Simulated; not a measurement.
# Al2Cl3: a trial structure relaxed, part 4 of 4

Where does Al2Cl3 go from the start given, corundum type (R-3c, No. 167)?

DFT PBE, scalar-relativistic, plane waves, PAW.

## (6) Second relaxation (candidate A)

input.yaml reads:

```yaml
crystal:
  lattice:
    - [3.1837416389, 1.8381340923, 9.4204587149]
    - [-3.1837416389, 1.8381340923, 9.4204587149]
    - [0.0, -3.6762681845, 9.4204587149]
  atoms:
    - { symbol: Al, position: [0.3732107492, 0.3732107492, 0.3732107492] }
    - { symbol: Al, position: [0.1267892508, 0.1267892508, 0.1267892508] }
    - { symbol: Al, position: [0.6267892508, 0.6267892508, 0.6267892508] }
    - { symbol: Al, position: [0.8732107492, 0.8732107492, 0.8732107492] }
    - { symbol: Cl, position: [0.609158065, 0.890841935, 0.25] }
    - { symbol: Cl, position: [0.25, 0.609158065, 0.890841935] }
    - { symbol: Cl, position: [0.890841935, 0.25, 0.609158065] }
    - { symbol: Cl, position: [0.390841935, 0.109158065, 0.75] }
    - { symbol: Cl, position: [0.75, 0.390841935, 0.109158065] }
    - { symbol: Cl, position: [0.109158065, 0.75, 0.390841935] }
basis:
  ecutwfc: 420
kpoints:
  mp_grid: { grid: [6, 6, 6] }
hamiltonian:
  xc: pbe
scf:
  occupations: { method: gaussian, width: 0.1 }
output:
  forces: true
  stress: true
  eigenvalues: true
relax:
  adjacent_minimum: "off"
  f_tol: 0.01
  max_steps: 80
  cell: { stress_tol: 0.05 }
```

Run with:

```sh
$ dft run input.yaml --threads 1 --pin off --max-ram 2560MiB --backend cpu --events-out ev --progress --plain --runs-dir out
```

The program printed:

```text
Warning: RAYON_NUM_THREADS=1 ignored (pool sized by the plan → 1); use --threads N
basis.fft_grid_basis auto: the FFT boxes are laid along the combinations [[1, 0, -1], [0, 1, -1], [0, 0, 1]] of the cell's own vectors, 6.367, 6.367 and 10.112 Å long. The dense box has 45×45×72 points. Along the cell's own vectors, as sized, it would have 72×72×72, 2.56 times as many. Of the 12 symmetry operations that the crystal satisfies within crystal.symmetry.tolerance (time reversal apart; of a slab, those that keep its plane) the dense box along the cell's own vectors carries 12, and the one as laid loses 10 of those. basis.fft_grid_basis: typed keeps the cell's own vectors: state it where this run's energies or levels are differenced outside the engine with another run's, or held beside a run that keeps those vectors.
Engine: dft, x86_64-unknown-linux-gnu
Pseudopotentials: kind: paw
Pseudopotential: Al, paw, valence charge 3, recommended cutoff 420 eV (normal), Al.paw
Pseudopotential: Cl, paw, valence charge 7, recommended cutoff 420 eV (normal), Cl.paw
Functional definition: PBE
  parameter kappa = 0.804
  parameter beta = 0.06672455060314922
  exchange = pbe_x(kappa = kappa, mu = beta*pi^2/3)
  correlation = pbe_c(beta = beta)
Crystal: 10 atoms, lattice volume = 330.779 Å³
Basis set: ecut = 420 eV, 6475 PW (Γ), FFT grids on a1−a3, a2−a3, a3, exchange–correlation on 90×90×144 points (8 copies of the dense FFT grid, shifted against one another)
Bands: 37, of which v1, the nominal top of the filled ones, is band 27 counted from 1 (26 counted from 0)
Symmetry: 12 space group operations
Space group: R-3c (ITA 167), of the structure as read, at distance tolerance 6.9e-5 Å
k-points: 32 of 216
Non-local potential: Al, projectors of the file, l = 0: 2, l = 1: 2, l = 2: 1
Non-local potential: Cl, projectors of the file, l = 0: 2, l = 1: 2, l = 2: 2
PAW form: soft (Blöchl's): semilocal exchange-correlation on the pseudo side does not see the compensation charge
PAW one-centre angular grid: Al, 110 points (default); XC on 64 Gauss nodes
PAW one-centre angular grid: Cl, 110 points (default); XC on 64 Gauss nodes
Initial density: superposition of atomic densities (neutral atoms: chi_scale 0, normalization atom), corrected by the library's trained network
Initial wavefunctions: pseudopotential atomic-orbital guess
Functional: x = pbe(κ = 0.804, μ = 0.2195149727645171), c = pbe(β = 0.06672455060314922)
SCF iter   1: F=—  HF=-8633.390607 eV  |F-HF|=—  |Δ(HF+E_count)|=         —  Δρ=2.32e-3  dr2=2.86e-2  ethr=1.77e-3  ⟨swp⟩=6.7  Hψ=5771  notcnv=0  defer=35
preconditioner: auto → LDOS  [metal: Δε(μ)=0.040 eV  Ē_g=7.473 eV  σ=0.100 eV  W_gap=0.22  n_scr=42 (ndim 8)  ℏωp=13.2 eV  f_vac=0.068  D(μ)=4.51/eV (n_scr^D=22)  β→1.0]
SCF iter   2: F=—  HF=-8633.391913 eV  |F-HF|=—  |Δ(HF+E_count)|=   1.31e-3  Δρ=1.20e-3  dr2=8.47e-3  ethr=5.29e-5  ⟨swp⟩=2.0  Hψ=2196  notcnv=0  defer=43
SCF iter   3: F=—  HF=-8633.391296 eV  |F-HF|=—  |Δ(HF+E_count)|=   6.17e-4  Δρ=7.48e-4  dr2=3.26e-3  ethr=1.57e-5  ⟨swp⟩=2.0  Hψ=1762  notcnv=0  defer=43
SCF iter   4: F=—  HF=-8633.390468 eV  |F-HF|=—  |Δ(HF+E_count)|=   8.29e-4  Δρ=1.82e-4  dr2=2.07e-4  ethr=6.03e-6  ⟨swp⟩=2.0  Hψ=1759  notcnv=0  defer=43
SCF iter   5: F=—  HF=-8633.390440 eV  |F-HF|=—  |Δ(HF+E_count)|=   2.80e-5  Δρ=6.09e-5  dr2=2.06e-5  ethr=3.83e-7  ⟨swp⟩=3.0  Hψ=1998  notcnv=0  defer=43
SCF iter   6: F=—  HF=-8633.390420 eV  |F-HF|=—  |Δ(HF+E_count)|=   1.98e-5  Δρ=1.47e-5  dr2=1.00e-6  ethr=3.82e-8  ⟨swp⟩=2.0  Hψ=1760  notcnv=0  defer=43
SCF iter   7: F=-8633.390421 eV  HF=-8633.390421 eV  |F-HF|=7.32e-8  |Δ(HF+E_count)|=   8.52e-7  Δρ=3.49e-6  dr2=4.97e-8  ethr=1.85e-10  ⟨swp⟩=11.4  Hψ=6519  notcnv=0
SCF 1 converged in 7 iterations: F = -8633.390421 eV  dr2 = 4.97e-8
relax step   1: F+E_penalty+E_count = -8633.39042069 eV  Δ(F+E_penalty+E_count) = +0.000e0 eV  max|allowed force component| = 2.028e-4 eV/Å  Δτ_max = 0.0000 Å  P = +0.011 GPa  Ω = 330.779 Å³  (7 SCF iters, dr2 threshold 1.00e-7 eV, accepted)
Initial density: handed on by an earlier stage of this run
Initial wavefunctions: pseudopotential atomic-orbital guess (no wavefunctions were taken with the density)
iter 1 solved again at ethr=2.01e-7 eV; its pass at ethr=3.10e-3 eV (dr2=1.09e-4 eV) is discarded
SCF iter   1: F=—  HF=-8633.390439 eV  |F-HF|=—  |Δ(HF+E_count)|=         —  Δρ=3.38e-6  dr2=4.56e-8  ethr=2.01e-7  ⟨swp⟩=3.9  Hψ=9063  notcnv=0
eigensolver tolerance schedule: the retry pair's looser diagonalisation over-reported the residual by 2380.29 of it (diagonalisation noise at 0.18 of the residual, at the tolerance the schedule requests for it); recorded, not acted on — ethr = c·dr2/N_el stays at c = 1.0e-1
preconditioner: auto → LDOS  [metal: Δε(μ)=0.036 eV  Ē_g=7.447 eV  σ=0.100 eV  W_gap=0.20  n_scr=42 (ndim 8)  ℏωp=13.2 eV  f_vac=0.072  D(μ)=4.55/eV (n_scr^D=22)  β→1.0]
SCF iter   2: F=—  HF=-8633.390421 eV  |F-HF|=—  |Δ(HF+E_count)|=   1.85e-5  Δρ=1.35e-6  dr2=8.69e-9  ethr=8.44e-11  ⟨swp⟩=2.6  Hψ=2134  notcnv=0
SCF iter   3: F=—  HF=-8633.390421 eV  |F-HF|=—  |Δ(HF+E_count)|=   9.62e-9  Δρ=3.30e-7  dr2=5.43e-10  ethr=1.61e-11  ⟨swp⟩=2.0  Hψ=1810  notcnv=0
SCF iter   4: F=—  HF=-8633.390421 eV  |F-HF|=—  |Δ(HF+E_count)|=  3.46e-11  Δρ=2.03e-7  dr2=2.18e-10  ethr=1.00e-12  ⟨swp⟩=8.5  Hψ=5778  notcnv=0
SCF iter   5: F=-8633.390421 eV  HF=-8633.390421 eV  |F-HF|=1.27e-11  |Δ(HF+E_count)|=  5.82e-11  Δρ=6.49e-8  dr2=2.57e-11  ethr=1.00e-12  ⟨swp⟩=4.1  Hψ=3796  notcnv=0
SCF 2 converged in 5 iterations: F = -8633.390421 eV  dr2 = 2.57e-11
relax step   2: F+E_penalty+E_count = -8633.39042070 eV  Δ(F+E_penalty+E_count) = -1.432e-8 eV  max|allowed force component| = 2.114e-4 eV/Å  Δτ_max = 0.0000 Å  P = +0.011 GPa  Ω = 330.779 Å³  stress off target by 2.65e-2 GPa  SCF on the basis re-selected at this cell (its energy is not comparable with the rows above)  (5 SCF iters)
basis re-selected at this cell: Δ(F+E_penalty+E_count) = -1.432e-8 eV, ΔP = -0.000 GPa vs the last step (what re-selecting the basis moved, of the pressure what is left beyond the Pulay correction that the steps carried, after the strain that the cell walked since its last selection, with what the two solves' SCF thresholds leave and, on support functions, any second-order correction that the steps lacked; it is no measure of the basis error at this ecutwfc). This SCF's stress stands 2.65e-2 GPa from its target on what of the cell is left free (relax.cell.stress_tol is 5.00e-2 GPa) and its largest allowed force component is 2.11e-4 eV/Å (relax.f_tol is 1.00e-2 eV/Å): within both
SCF converged after 5 iterations
Free energy (F): -8633.390421 eV
Harris-Foulkes:  -8633.390421 eV  (|F-HF|=1.27e-11)
Internal energy: -8633.367671 eV  (E = F + TS)
E sigma→0 (E₀):  -8633.379046 eV
Entropy (-TS):   -0.022750 eV (-2.275 meV/atom)
Fermi energy:    1.795597 eV
--- Per-component energies (eV) ---
  E_band       = -268.322490
  E_kinetic    = 1042.027658
  E_local      = -2196.230829  (includes V_loc(G=0)·N_el)
  E_nonlocal   = 215.357001
  E_hartree    = 749.689967
  E_xc         = -792.098261
  E_vxc        = -834.716362  (∫ρ·V_xc dr)
  E_paw        = -5823.248155  (= ΣΔE_a)
  E_vpaw       = 5.859661  (= ΣTr[D̂ρ^β])
  E_aug_tail   = 0.000535  (compensation charges beyond the density's cutoff)
  E_ewald      = -1828.865586
  E_smearing   = -0.022750  (= −TS)
  E_closure    = -0.000000  (closes the sum)
  Σ components = -8633.390421   (vs F -8633.390421, Δ=0.00e0)
--- Forces (eV/Å), atoms counted from 1 ---
  atom   1  Al    -0.00000000     0.00000000     0.00011272
  atom   2  Al    -0.00000000    -0.00000000    -0.00011272
  atom   3  Al     0.00000000    -0.00000000    -0.00011272
  atom   4  Al     0.00000000     0.00000000     0.00011272
  atom   5  Cl     0.00021138     0.00000000    -0.00000000
  atom   6  Cl    -0.00010569     0.00018306    -0.00000000
  atom   7  Cl    -0.00010569    -0.00018306     0.00000000
  atom   8  Cl    -0.00021138     0.00000000    -0.00000000
  atom   9  Cl     0.00010569    -0.00018306     0.00000000
  atom  10  Cl     0.00010569     0.00018306    -0.00000000
  max |Σ_I F_I| component: 4.63e-18 eV/Å
--- Stress (GPa, compression-positive) ---
        0.003088       0.000000       0.000000
        0.000000       0.003088       0.000000
       -0.000000       0.000000       0.026487
  P = ⅓ Tr σ = 0.0109 GPa (0.109 kbar)
--- Band table (eV; the first three rows and the last of 32) ---
  k-point 0: bands = ["-14.6556", "-14.6309", "-14.0629", "-14.0629", "-14.0626", "-14.0626", "-5.7947", "-5.6140", "-3.8113", "-3.8113", "-3.7019", "-3.7019", "-2.9107", "-2.8502", "-2.6998", "-2.4211", "-2.3251", "-2.3251", "-2.2171", "-2.2171", "-1.3048", "-1.3048", "-1.2850", "-1.2850", "-0.3882", "1.3103", "2.1897", "2.4923", "4.0626", "4.0626", "5.0393", "5.2984", "5.5497", "5.5497", "6.2648", "6.2648", "6.6421"]
  k-point 1: bands = ["-14.6192", "-14.5963", "-14.0988", "-14.0975", "-14.0715", "-14.0712", "-5.7128", "-5.5533", "-4.0198", "-3.9104", "-3.7322", "-3.6555", "-2.8384", "-2.6200", "-2.5214", "-2.4404", "-2.4193", "-2.2979", "-2.2717", "-2.1504", "-1.4594", "-1.4535", "-1.3506", "-1.3243", "-0.1349", "1.2982", "2.1165", "2.2122", "4.2042", "4.4606", "5.0836", "5.0966", "5.4253", "5.7335", "5.9560", "5.9640", "6.8986"]
  k-point 2: bands = ["-14.5224", "-14.5049", "-14.1948", "-14.1898", "-14.0882", "-14.0881", "-5.4885", "-5.3885", "-4.3603", "-4.2927", "-3.5744", "-3.5507", "-2.7274", "-2.6818", "-2.4637", "-2.4231", "-2.3030", "-2.2611", "-2.1088", "-1.9775", "-1.6862", "-1.6792", "-1.4624", "-1.4296", "0.3867", "1.2347", "1.8149", "1.8339", "4.5892", "4.8623", "4.8740", "4.8904", "5.3679", "5.5042", "6.0385", "6.3183", "6.8801"]
  k-point 31: bands = ["-14.6433", "-14.6433", "-14.0628", "-14.0628", "-14.0628", "-14.0628", "-5.7041", "-5.7041", "-3.7578", "-3.7578", "-3.7578", "-3.7578", "-2.8114", "-2.8114", "-2.6795", "-2.6795", "-2.2707", "-2.2707", "-2.2707", "-2.2707", "-1.2961", "-1.2961", "-1.2961", "-1.2961", "0.3716", "0.3716", "2.4660", "2.4660", "4.5847", "4.5847", "4.5847", "4.5847", "5.2443", "5.2443", "6.7726", "6.7726", "6.7726"]
--- Relaxed structure (1 steps of the walk, 1 accepted, 1 SCFs on fresh bases) ---
  F+E_penalty+E_count = -8633.39042070 eV   max|allowed force component| = 2.114e-4 eV/Å   (the final SCF, on the basis selected at the relaxed cell)
  cell:  # Å, volume = 330.7793 Å³
    - [3.183741638915183, 1.8381340922745673, 9.420458714896748]
    - [-3.183741638915183, 1.8381340922745673, 9.420458714896748]
    - [0.0, -3.6762681844991354, 9.420458714906506]
  atoms:
    - { symbol: Al, position: [0.3732107492, 0.3732107492, 0.3732107492] }
    - { symbol: Al, position: [0.1267892508, 0.1267892508, 0.12678925080000003] }
    - { symbol: Al, position: [0.6267892507999999, 0.6267892507999999, 0.6267892508] }
    - { symbol: Al, position: [0.8732107492, 0.8732107492, 0.8732107492] }
    - { symbol: Cl, position: [0.6091580649999999, 0.890841935, 0.25] }
    - { symbol: Cl, position: [0.25, 0.609158065, 0.890841935] }
    - { symbol: Cl, position: [0.8908419349999999, 0.2499999999999999, 0.6091580649999999] }
    - { symbol: Cl, position: [0.390841935, 0.10915806500000003, 0.75] }
    - { symbol: Cl, position: [0.75, 0.39084193500000003, 0.10915806500000003] }
    - { symbol: Cl, position: [0.10915806500000008, 0.75, 0.39084193500000003] }
```

It took 25 s on 1 thread of Intel Xeon 6975P-C (Granite Rapids), shared host; peak memory 0.72 GiB.

The steps of the relaxation:

| step | energy from step 1 (eV/cell) | largest force component (eV/Å) | pressure (GPa) | volume (Å³) |
| --- | --- | --- | --- | --- |
| 1 | 0.0000 | 0.0002 | 0.01 | 330.78 |
| 2 | 0.0000 | 0.0002 | 0.01 | 330.78 |

Step 1 is the start. Step 2 repeats the geometry before it on a plane-wave basis chosen anew for that cell, so its energy need not be comparable with the rows above.

Lengths and angles in the start's conventional setting:

|  | before | after | change |
| --- | --- | --- | --- |
| a (Å) | 6.367 | 6.367 | 0.0 % |
| b (Å) | 6.367 | 6.367 | 0.0 % |
| c (Å) | 28.261 | 28.261 | 0.0 % |
| volume (Å³/atom) | 33.08 | 33.08 | 0.0 % |
| shortest distance (Å) | 2.386 | 2.386 | 0.0 % |
| space group (0.01 Å) | R-3c | R-3c | same |

The run keeps the 12 symmetry operations of the start, so it could not have lowered the symmetry.

## (7) Changing settings: mp_grid.grid [9, 9, 9], occupations.method methfessel_paxton

Edit input.yaml of step 6 so:

```diff
@@ -19,3 +19,3 @@
 kpoints:
-  mp_grid: { grid: [6, 6, 6] }
+  mp_grid: { grid: [9, 9, 9] }
 hamiltonian:
@@ -23,11 +23,6 @@
 scf:
-  occupations: { method: gaussian, width: 0.1 }
+  occupations: { method: methfessel_paxton, width: 0.1 }
 output:
   forces: true
+  eigenvalues: true
   stress: true
-  eigenvalues: true
-relax:
-  adjacent_minimum: "off"
-  f_tol: 0.01
-  max_steps: 80
-  cell: { stress_tol: 0.05 }
```

Run with:

```sh
$ dft run input.yaml --threads 1 --pin off --max-ram 2560MiB --backend cpu --events-out ev --progress --plain --runs-dir out
```

The program printed (excerpt; [...] marks lines left out):

```text
Warning: RAYON_NUM_THREADS=1 ignored (pool sized by the plan → 1); use --threads N
[...]
[... 4 set-up lines as earlier in the session ...]
[...]
Crystal: 10 atoms, lattice volume = 330.779 Å³
[...]
  atom   5  Cl     0.00113457     0.00000000    -0.00000000
  atom   6  Cl    -0.00056728     0.00098256    -0.00000000
  atom   7  Cl    -0.00056728    -0.00098256     0.00000000
  atom   8  Cl    -0.00113457     0.00000000    -0.00000000
[...]
--- Stress (GPa, compression-positive) ---
       -0.009883      -0.000000       0.000000
        0.000000      -0.009883       0.000000
        0.000000       0.000000       0.016645
  P = ⅓ Tr σ = -0.0010 GPa (-0.010 kbar)
--- Band table (eV; the first three rows and the last of 85) ---
[...]
```

Run time: 29 s. Hardware: 1 thread of Intel Xeon 6975P-C (Granite Rapids), shared host; peak memory 1 GiB.

| run | ending | energy change | pressure (GPa) | gap (eV) | force (eV/Å) | cycles | time |
| --- | --- | --- | --- | --- | --- | --- | --- |
| step 6 | converged | 0 | 0.0 | 0.00 | 0.00 | - | 25 s |
| variant | converged | -0.1 meV/atom (σ→0) | 0.0 | 0.00 | 0.00 | 7 | 29 s |

Changing the k-point mesh and smearing hardly moves the energy: -0.1 meV/atom.

## (8) What came out

This closing draws on all 4 parts.

Formation energies count from the elements, computed with the same settings in runs not shown here.

Rows marked E are candidates relaxed earlier by the same steps.

```
candidate                                     start  space group at the end  atoms  volume (Å³/atom)  energy above the lowest (meV/atom)  gap on the mesh (eV)  formation energy (eV/atom)
        A             corundum type (R-3c, No. 167)                    R-3c     10             33.08                                 0.0                  0.00                      -0.670
       E1  A-type sesquioxide type (P-3m1, No. 164)                   P-3m1      5             27.79                                97.0                  0.00                      -0.573
```

What this shows: The lowest is A, in R-3c; E1 follows 97 meV/atom higher. Other structures, not tried here, may lie lower. With -0.67 eV/atom the lowest lies under the elements, which doesn't yet make it stable against other compounds of them. Spin polarisation is off in the runs that give these values; a magnetic solution could lie lower.
